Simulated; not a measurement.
# NaI: one candidate structure, part 2 of 2

Aim: relax NaI from this start, CoSn type (P6/mmm, No. 191), and see where it ends.

DFT PBE, scalar-relativistic, plane waves, PAW. Earlier steps stand in the parts before.

### 4 The same system, input altered

input.yaml reads:

```yaml
crystal:
  lattice:
    - [7.5040701037, 0.0, 0.0]
    - [-3.7520350518, 6.4987153416, 0.0]
    - [0.0, 0.0, 4.582044528]
  atoms:
    - { symbol: Na, position: [0.5, 0.0, 0.0] }
    - { symbol: Na, position: [0.5, 0.5, 0.0] }
    - { symbol: Na, position: [0.0, 0.5, 0.0] }
    - { symbol: I, position: [0.0, 0.0, 0.0] }
    - { symbol: I, position: [0.3333333333, 0.6666666667, 0.5] }
    - { symbol: I, position: [0.6666666667, 0.3333333333, 0.5] }
basis:
  ecutwfc: 420
kpoints:
  mp_grid: { grid: [6, 6, 6] }
hamiltonian:
  xc: pbe
scf:
  occupations: { method: gaussian, width: 0.02 }
  mixing_beta: 0.3
  max_iter: 60
output:
  forces: true
  eigenvalues: true
  stress: true
```

Run with:

```sh
> dft run input.yaml --threads 1 --pin off --max-ram 2560MiB --backend cpu --events-out ev --progress --plain --runs-dir out
```

The log of the run:

```text
Error: YAML parse error: error: line 21 column 3: unknown field `mixing_beta`, expected one of max_iter, algorithm, n_extra_bands, self_checks, convergence, lower_state_search, omitted_lower_state_checks, lower_solution_reach, mixing, occupations, eigensolver, initial_density, exx
  --> <input>:21:3
   |
19 | scf:
20 |   occupations: { method: gaussian, width: 0.02 }
21 |   mixing_beta: 0.3
   |   ^ unknown field `mixing_beta`, expected one of max_iter, algorithm, n_extra_bands, self_checks, convergence, lower_state_search, omitted_lower_state_checks, lower_solution_reach, mixing, occupations, eigensolver, initial_density, exx
22 |   max_iter: 60
23 | output:
   |
```

Run time: 0.03 s. Hardware: 1 thread of Intel Xeon Platinum 8259CL at 2.50GHz (Skylake/Cascade Lake), shared host; peak memory 0.029 GiB.

### 5 What went wrong

The program refused the input before any cycle. Its message: «line 21 column 3: unknown field `mixing_beta`, expected one of max_iter, algorithm, n_extra_bands, self_checks, convergence, ...»

In the input, scf.mixing_beta is 0.3; scf.max_iter is 60. A setting was typed under another program's name, or in the wrong section.


### 6 Relaxation repeated from the new cell

input.yaml reads:

```yaml
crystal:
  lattice:
    - [7.5040701037, 0.0, 0.0]
    - [-3.7520350518, 6.4987153416, 0.0]
    - [0.0, 0.0, 4.582044528]
  atoms:
    - { symbol: Na, position: [0.5, 0.0, 0.0] }
    - { symbol: Na, position: [0.5, 0.5, 0.0] }
    - { symbol: Na, position: [0.0, 0.5, 0.0] }
    - { symbol: I, position: [0.0, 0.0, 0.0] }
    - { symbol: I, position: [0.3333333333, 0.6666666667, 0.5] }
    - { symbol: I, position: [0.6666666667, 0.3333333333, 0.5] }
basis:
  ecutwfc: 420
kpoints:
  mp_grid: { grid: [6, 6, 6] }
hamiltonian:
  xc: pbe
scf:
  occupations: { method: gaussian, width: 0.02 }
output:
  forces: true
  stress: true
  eigenvalues: true
  write_density: true
  write_potential: true
  elf: true
  volumetric_format: npy
relax:
  adjacent_minimum: "off"
  f_tol: 0.01
  max_steps: 80
  cell: { stress_tol: 0.05 }
```

Run with:

```sh
> dft run input.yaml --threads 1 --pin off --max-ram 2560MiB --backend cpu --events-out ev --progress --plain --runs-dir out
```

The log of the run:

```text
Warning: RAYON_NUM_THREADS=1 ignored (pool sized by the plan → 1); use --threads N
Engine: dft, x86_64-unknown-linux-gnu
Pseudopotentials: kind: paw
Pseudopotential: Na, paw, valence charge 9, recommended cutoff 420 eV (normal), Na.paw
Pseudopotential: I, paw, valence charge 17, recommended cutoff 420 eV (normal), I.paw
Functional definition: PBE
  parameter kappa = 0.804
  parameter beta = 0.06672455060314922
  exchange = pbe_x(kappa = kappa, mu = beta*pi^2/3)
  correlation = pbe_c(beta = beta)
Crystal: 6 atoms, lattice volume = 223.452 Å³
Basis set: ecut = 420 eV, 4395 PW (Γ), exchange–correlation on 108×108×64 points (8 copies of the dense FFT grid, shifted against one another)
Bands: 47, of which v1, the nominal top of the filled ones, is band 39 counted from 1 (38 counted from 0)
Symmetry: 24 space group operations
Space group: P6/mmm (ITA 191), of the structure as read, at distance tolerance 6.1e-5 Å
k-points: 28 of 216
Non-local potential: Na, projectors of the file, l = 0: 3, l = 1: 2, l = 2: 1
Non-local potential: I, projectors of the file, l = 0: 2, l = 1: 2, l = 2: 2, l = 3: 2
PAW form: soft (Blöchl's): semilocal exchange-correlation on the pseudo side does not see the compensation charge
PAW one-centre angular grid: Na, 110 points (default); XC on 64 Gauss nodes
PAW one-centre angular grid: I, 590 points (default); XC on 64 Gauss nodes
Initial density: superposition of atomic densities (neutral atoms: chi_scale 0, normalization atom), corrected by the library's trained network
Initial wavefunctions: pseudopotential atomic-orbital guess
Functional: x = pbe(κ = 0.804, μ = 0.2195149727645171), c = pbe(β = 0.06672455060314922)
SCF iter   1: F=—  HF=-27004.785587 eV  |F-HF|=—  |Δ(HF+E_count)|=         —  Δρ=9.03e-4  dr2=6.07e-3  ethr=1.77e-3  ⟨swp⟩=10.2  Hψ=5665  notcnv=0
preconditioner: auto → Resta (q_TF=auto, 2.289 Å⁻¹)  ε∞=2.6  [insulator: Δε(μ)=1.943 eV  Ē_g=9.481 eV  σ=0.020 eV  W_gap=1.00  n_scr=44 (ndim 8)  ℏωp=12.2 eV  f_vac=0.142  D(μ)=0.00/eV (n_scr^D=0)  ε∞_Penn≈2.6]
SCF iter   2: F=—  HF=-27004.783771 eV  |F-HF|=—  |Δ(HF+E_count)|=   1.82e-3  Δρ=5.71e-4  dr2=1.52e-3  ethr=7.78e-6  ⟨swp⟩=2.9  Hψ=2650  notcnv=0  defer=83
SCF iter   3: F=—  HF=-27004.783455 eV  |F-HF|=—  |Δ(HF+E_count)|=   3.16e-4  Δρ=2.28e-4  dr2=3.15e-4  ethr=1.94e-6  ⟨swp⟩=2.4  Hψ=1851  notcnv=0  defer=83
SCF iter   4: F=—  HF=-27004.783434 eV  |F-HF|=—  |Δ(HF+E_count)|=   2.05e-5  Δρ=6.67e-5  dr2=2.91e-5  ethr=4.03e-7  ⟨swp⟩=2.0  Hψ=1540  notcnv=0  defer=83
SCF iter   5: F=—  HF=-27004.783438 eV  |F-HF|=—  |Δ(HF+E_count)|=   3.63e-6  Δρ=2.55e-5  dr2=2.60e-6  ethr=3.73e-8  ⟨swp⟩=2.0  Hψ=1511  notcnv=0  defer=83
SCF iter   6: F=-27004.783438 eV  HF=-27004.783438 eV  |F-HF|=2.54e-9  |Δ(HF+E_count)|=   6.60e-7  Δρ=5.51e-6  dr2=9.79e-8  ethr=1.28e-10  ⟨swp⟩=15.4  Hψ=10914  notcnv=0
SCF 1 converged in 6 iterations: F = -27004.783438 eV  dr2 = 9.79e-8
relax step   1: F+E_penalty+E_count = -27004.78343834 eV  Δ(F+E_penalty+E_count) = +0.000e0 eV  max|allowed force component| = 6.264e-18 eV/Å  Δτ_max = 0.0000 Å  P = -0.001 GPa  Ω = 223.452 Å³  (6 SCF iters, dr2 threshold 1.00e-7 eV, accepted)
Initial density: handed on by an earlier stage of this run
Initial wavefunctions: pseudopotential atomic-orbital guess (no wavefunctions were taken with the density)
iter 1 solved again at ethr=1.88e-6 eV; its pass at ethr=3.10e-3 eV (dr2=1.47e-3 eV) is discarded
SCF iter   1: F=—  HF=-27004.783441 eV  |F-HF|=—  |Δ(HF+E_count)|=         —  Δρ=5.94e-6  dr2=1.06e-7  ethr=1.88e-6  ⟨swp⟩=3.5  Hψ=8788  notcnv=0
eigensolver tolerance schedule: the retry pair's looser diagonalisation over-reported the residual by 13877.40 of it (diagonalisation noise at an unbounded share of the residual, at the tolerance the schedule requests for it); recorded, not acted on — ethr = c·dr2/N_el stays at c = 1.0e-1
preconditioner: auto → Resta (q_TF=auto, 2.289 Å⁻¹)  ε∞=2.6  [insulator: Δε(μ)=1.855 eV  Ē_g=9.478 eV  σ=0.020 eV  W_gap=1.00  n_scr=44 (ndim 8)  ℏωp=12.2 eV  f_vac=0.141  D(μ)=0.00/eV (n_scr^D=0)  ε∞_Penn≈2.6]
SCF iter   2: F=—  HF=-27004.783438 eV  |F-HF|=—  |Δ(HF+E_count)|=   3.01e-6  Δρ=2.72e-6  dr2=2.14e-8  ethr=1.36e-10  ⟨swp⟩=3.2  Hψ=3019  notcnv=0
SCF iter   3: F=—  HF=-27004.783438 eV  |F-HF|=—  |Δ(HF+E_count)|=   2.99e-8  Δρ=1.25e-6  dr2=6.17e-9  ethr=2.75e-11  ⟨swp⟩=3.0  Hψ=2363  notcnv=0
SCF iter   4: F=—  HF=-27004.783438 eV  |F-HF|=—  |Δ(HF+E_count)|=   1.32e-8  Δρ=4.31e-7  dr2=6.93e-10  ethr=7.91e-12  ⟨swp⟩=2.0  Hψ=1614  notcnv=0
SCF iter   5: F=-27004.783438 eV  HF=-27004.783438 eV  |F-HF|=1.46e-11  |Δ(HF+E_count)|=   1.11e-9  Δρ=9.08e-8  dr2=3.46e-11  ethr=1.00e-12  ⟨swp⟩=6.4  Hψ=7269  notcnv=0
SCF 2 converged in 5 iterations: F = -27004.783438 eV  dr2 = 3.46e-11
relax step   2: F+E_penalty+E_count = -27004.78343840 eV  Δ(F+E_penalty+E_count) = -6.060e-8 eV  max|allowed force component| = 5.782e-18 eV/Å  Δτ_max = 0.0000 Å  P = -0.001 GPa  Ω = 223.452 Å³  stress off target by 1.50e-3 GPa  SCF on the basis re-selected at this cell (its energy is not comparable with the rows above)  (5 SCF iters)
basis re-selected at this cell: Δ(F+E_penalty+E_count) = -6.060e-8 eV, ΔP = -0.000 GPa vs the last step (what re-selecting the basis moved, of the pressure what is left beyond the Pulay correction that the steps carried, after the strain that the cell walked since its last selection, with what the two solves' SCF thresholds leave and, on support functions, any second-order correction that the steps lacked; it is no measure of the basis error at this ecutwfc). This SCF's stress stands 1.50e-3 GPa from its target on what of the cell is left free (relax.cell.stress_tol is 5.00e-2 GPa) and its largest allowed force component is 5.78e-18 eV/Å (relax.f_tol is 1.00e-2 eV/Å): within both
SCF converged after 5 iterations
Free energy (F): -27004.783438 eV
Harris-Foulkes:  -27004.783438 eV  (|F-HF|=1.46e-11)
Internal energy: -27004.783438 eV  (E = F + TS)
E sigma→0 (E₀):  -27004.783438 eV
Fermi energy:    4.294144 eV
--- Per-component energies (eV) ---
  E_band       = -1915.299244
  E_kinetic    = 928.295786
  E_local      = -10682.475320  (includes V_loc(G=0)·N_el)
  E_nonlocal   = 74.700243
  E_hartree    = 4837.085646
  E_xc         = -501.130094
  E_vxc        = -536.048688  (∫ρ·V_xc dr)
  E_paw        = -15240.877020  (= ΣΔE_a)
  E_vpaw       = -1373.942676  (= ΣTr[D̂ρ^β])
  E_aug_tail   = -0.000100  (compensation charges beyond the density's cutoff)
  E_ewald      = -6420.382580
  E_smearing   = -0.000000  (= −TS)
  E_closure    = 0.000000  (closes the sum)
  Σ components = -27004.783438   (vs F -27004.783438, Δ=0.00e0)
--- Forces (eV/Å), atoms counted from 1 ---
  atom   1  Na     0.00000000     0.00000000     0.00000000
  atom   2  Na     0.00000000    -0.00000000     0.00000000
  atom   3  Na     0.00000000     0.00000000     0.00000000
  atom   4  I      0.00000000     0.00000000     0.00000000
  atom   5  I     -0.00000000    -0.00000000     0.00000000
  atom   6  I      0.00000000     0.00000000     0.00000000
  max |Σ_I F_I| component: 2.31e-18 eV/Å
--- Stress (GPa, compression-positive) ---
       -0.001501       0.000000       0.000000
        0.000000      -0.001501       0.000000
        0.000000       0.000000      -0.001176
  P = ⅓ Tr σ = -0.0014 GPa (-0.014 kbar)
--- Band table (eV; the first three rows and the last of 28) ---
  k-point 0: bands = ["-48.7770", "-48.7761", "-48.7761", "-41.2830", "-41.2828", "-41.2694", "-41.2694", "-41.2693", "-41.2693", "-41.2191", "-41.2191", "-41.2189", "-41.2189", "-39.9318", "-39.9318", "-39.8626", "-39.8626", "-39.8403", "-20.7295", "-20.7074", "-20.7074", "-20.6861", "-20.6861", "-20.6799", "-20.6785", "-20.6747", "-20.6747", "-9.1332", "-8.8663", "-7.4346", "0.3483", "0.3483", "1.0143", "1.1606", "1.1606", "1.2485", "2.4697", "2.4697", "3.3667", "5.2216", "7.3585", "7.8721", "8.9858", "8.9858", "9.6282", "9.6282", "10.2515"]
  k-point 1: bands = ["-48.7770", "-48.7761", "-48.7761", "-41.2829", "-41.2828", "-41.2694", "-41.2694", "-41.2693", "-41.2693", "-41.2191", "-41.2191", "-41.2189", "-41.2189", "-39.9318", "-39.9318", "-39.8626", "-39.8626", "-39.8402", "-20.7291", "-20.7072", "-20.7072", "-20.6861", "-20.6861", "-20.6798", "-20.6795", "-20.6753", "-20.6753", "-9.0965", "-8.8460", "-7.4171", "0.4234", "0.4234", "0.5405", "0.9102", "1.2413", "1.2413", "2.4383", "2.4383", "3.0417", "5.9380", "8.0463", "8.0463", "8.1875", "8.3804", "9.5007", "9.5007", "10.1096"]
  k-point 2: bands = ["-48.7770", "-48.7761", "-48.7761", "-41.2828", "-41.2827", "-41.2694", "-41.2694", "-41.2694", "-41.2694", "-41.2191", "-41.2191", "-41.2189", "-41.2189", "-39.9318", "-39.9318", "-39.8626", "-39.8626", "-39.8401", "-20.7283", "-20.7070", "-20.7070", "-20.6860", "-20.6860", "-20.6815", "-20.6798", "-20.6766", "-20.6766", "-9.0205", "-8.8045", "-7.3819", "-0.1724", "0.3581", "0.5861", "0.5861", "1.4378", "1.4378", "2.3389", "2.3389", "2.5256", "7.0125", "7.0125", "7.1863", "9.1703", "9.1967", "9.1967", "9.2631", "9.2631"]
  k-point 27: bands = ["-48.7765", "-48.7765", "-48.7761", "-41.2827", "-41.2827", "-41.2694", "-41.2694", "-41.2694", "-41.2694", "-41.2191", "-41.2190", "-41.2190", "-41.2188", "-39.9318", "-39.9318", "-39.8626", "-39.8626", "-39.8401", "-20.7168", "-20.7168", "-20.7050", "-20.6878", "-20.6835", "-20.6835", "-20.6799", "-20.6799", "-20.6773", "-8.8842", "-8.8842", "-7.3605", "-0.2380", "-0.2380", "0.4690", "1.1002", "1.1002", "1.7884", "2.3202", "2.3202", "2.4392", "6.2763", "7.9838", "7.9838", "9.0840", "9.0840", "9.2464", "9.4844", "9.4844"]
--- Relaxed structure (1 steps of the walk, 1 accepted, 1 SCFs on fresh bases) ---
  F+E_penalty+E_count = -27004.78343840 eV   max|allowed force component| = 5.782e-18 eV/Å   (the final SCF, on the basis selected at the relaxed cell)
  cell:  # Å, volume = 223.4517 Å³
    - [7.504070103709511, -2.8867678041763102e-11, 0.0]
    - [-3.7520350518297554, 6.498715341606197, 0.0]
    - [0.0, 0.0, 4.582044528]
  atoms:
    - { symbol: Na, position: [0.5, 0.0, 0.0] }
    - { symbol: Na, position: [0.5, 0.5, 0.0] }
    - { symbol: Na, position: [0.0, 0.5, 0.0] }
    - { symbol: I, position: [0.0, 0.0, 0.0] }
    - { symbol: I, position: [0.33333333333333326, 0.6666666666666667, 0.5] }
    - { symbol: I, position: [0.6666666666666667, 0.3333333333333333, 0.5] }
```

Run time: 66 s. Hardware: 1 thread of Intel Xeon Platinum 8259CL at 2.50GHz (Skylake/Cascade Lake), shared host; peak memory 0.62 GiB.

The steps of the relaxation:

```csv
step,energy from step 1 (eV/cell),largest force component (eV/Å),pressure (GPa),volume (Å³)
1,0.0000,0.0000,0.00,223.45
2,0.0000,0.0000,0.00,223.45
```

Step 1 is the start. Step 2 repeats the geometry before it on a plane-wave basis chosen anew for that cell, so its energy need not be comparable with the rows above.

|  | before | after | change |
| --- | --- | --- | --- |
| a (Å) | 7.504 | 7.504 | 0.0 % |
| b (Å) | 7.504 | 7.504 | 0.0 % |
| c (Å) | 4.582 | 4.582 | 0.0 % |
| volume (Å³/atom) | 37.24 | 37.24 | 0.0 % |
| shortest distance (Å) | 3.153 | 3.153 | 0.0 % |
| space group (0.01 Å) | P6/mmm | P6/mmm | same |

Forces and stress were held to the start's 24 operations: a distortion of lower symmetry was not tested.

Density in a lattice plane of the grid's cell (edges 7.50 and 7.50 Å, at 0.000 of the third edge), which holds Na and I.

Ten even steps from '0' (0.02 e/Å³) to '9' (20.72 e/Å³):
```
520000000015410000000025
000000000000000000000011
000000000000000000000000
000000000000000000000000
000000000000000000000000
000000000000000000000000
000000000000000000000000
000000000000000000000000
451000000001451000000001
960000000006960000000006
410000000015410000000015
000000000000000000000000
000000000000000000000000
000000000000000000000000
000000000000000000000000
000000000000000000000000
000000000000000000000000
011000000000000000000000
552000000001451000000002
961000000006960000000016
```
Columns run along the first of these edges and rows up along the second, over one cell in 24 and 20 even steps from the bottom left corner. Atoms in the plane (fractional): Na at (0.50, 1.00), Na at (0.50, 0.50), Na at (1.00, 0.50), I at (0.00, 0.00).

ELF in the same plane.

Values, 12 rows by 12 columns:
```
0.47 0.69 0.69 0.12 0.04 0.60 0.60 0.04 0.12 0.70 0.69 0.47
0.75 0.69 0.23 0.02 0.01 0.03 0.01 0.02 0.22 0.70 0.76 0.69
0.54 0.12 0.02 0.03 0.04 0.04 0.03 0.02 0.11 0.54 0.70 0.70
0.01 0.04 0.01 0.04 0.05 0.04 0.01 0.04 0.01 0.11 0.22 0.12
0.60 0.60 0.03 0.04 0.04 0.03 0.60 0.60 0.04 0.02 0.02 0.04
0.15 0.60 0.01 0.03 0.01 0.60 0.15 0.60 0.01 0.03 0.01 0.60
0.60 0.04 0.02 0.02 0.04 0.60 0.60 0.03 0.04 0.04 0.03 0.60
0.01 0.12 0.22 0.11 0.01 0.04 0.01 0.04 0.05 0.04 0.01 0.04
0.54 0.70 0.70 0.54 0.11 0.02 0.03 0.04 0.04 0.03 0.02 0.12
0.75 0.69 0.76 0.70 0.22 0.02 0.01 0.03 0.01 0.02 0.23 0.69
0.47 0.47 0.69 0.70 0.12 0.04 0.60 0.60 0.04 0.12 0.69 0.69
0.73 0.47 0.75 0.54 0.01 0.60 0.15 0.60 0.01 0.54 0.75 0.47
```
Columns run along the first of these edges and rows up along the second, over one cell in 12 and 12 even steps from the bottom left corner. Atoms in the plane (fractional): Na at (0.50, 1.00), Na at (0.50, 0.50), Na at (1.00, 0.50), I at (0.00, 0.00).

Both are smooth fields of the valence electrons: close to the nuclei they are not physical.

The highest ELF values outside the cores: 0.80 beside I, off the lines to its neighbours, 1.4 Å from I; 0.80 on the I–Na line, 1.3 Å from I.

### 7 Results

What follows sums up all 2 parts. Changes of volume or cell count from the first structure of part 1.

Formation energies count from the elements, computed with the same settings in runs not shown here.

| quantity | value |
| --- | --- |
| cell | a = 7.504 Å, b = 7.504 Å, c = 4.582 Å, α = 90.00°, β = 90.00°, γ = 120.00° |
| space group | P6/mmm (No. 191) |
| volume | 37.24 Å³/atom |
| gap on the mesh | 1.85 eV |
| formation energy from the elements | -1.135 eV/atom |

What this shows: The space group stayed P6/mmm, and from the first guess the volume went from 32.61 to 37.24 Å³/atom. With -1.14 eV/atom it lies under the elements, which doesn't yet make it stable against other compounds of them. These runs have no spin-orbit coupling; with I it would split and shift bands.

These are semilocal Kohn-Sham gaps, which aren't the measured quantity. Such gaps usually fall short of the measured ones; spin-orbit coupling, left out here, narrows gaps with I, so the two errors partly cancel.
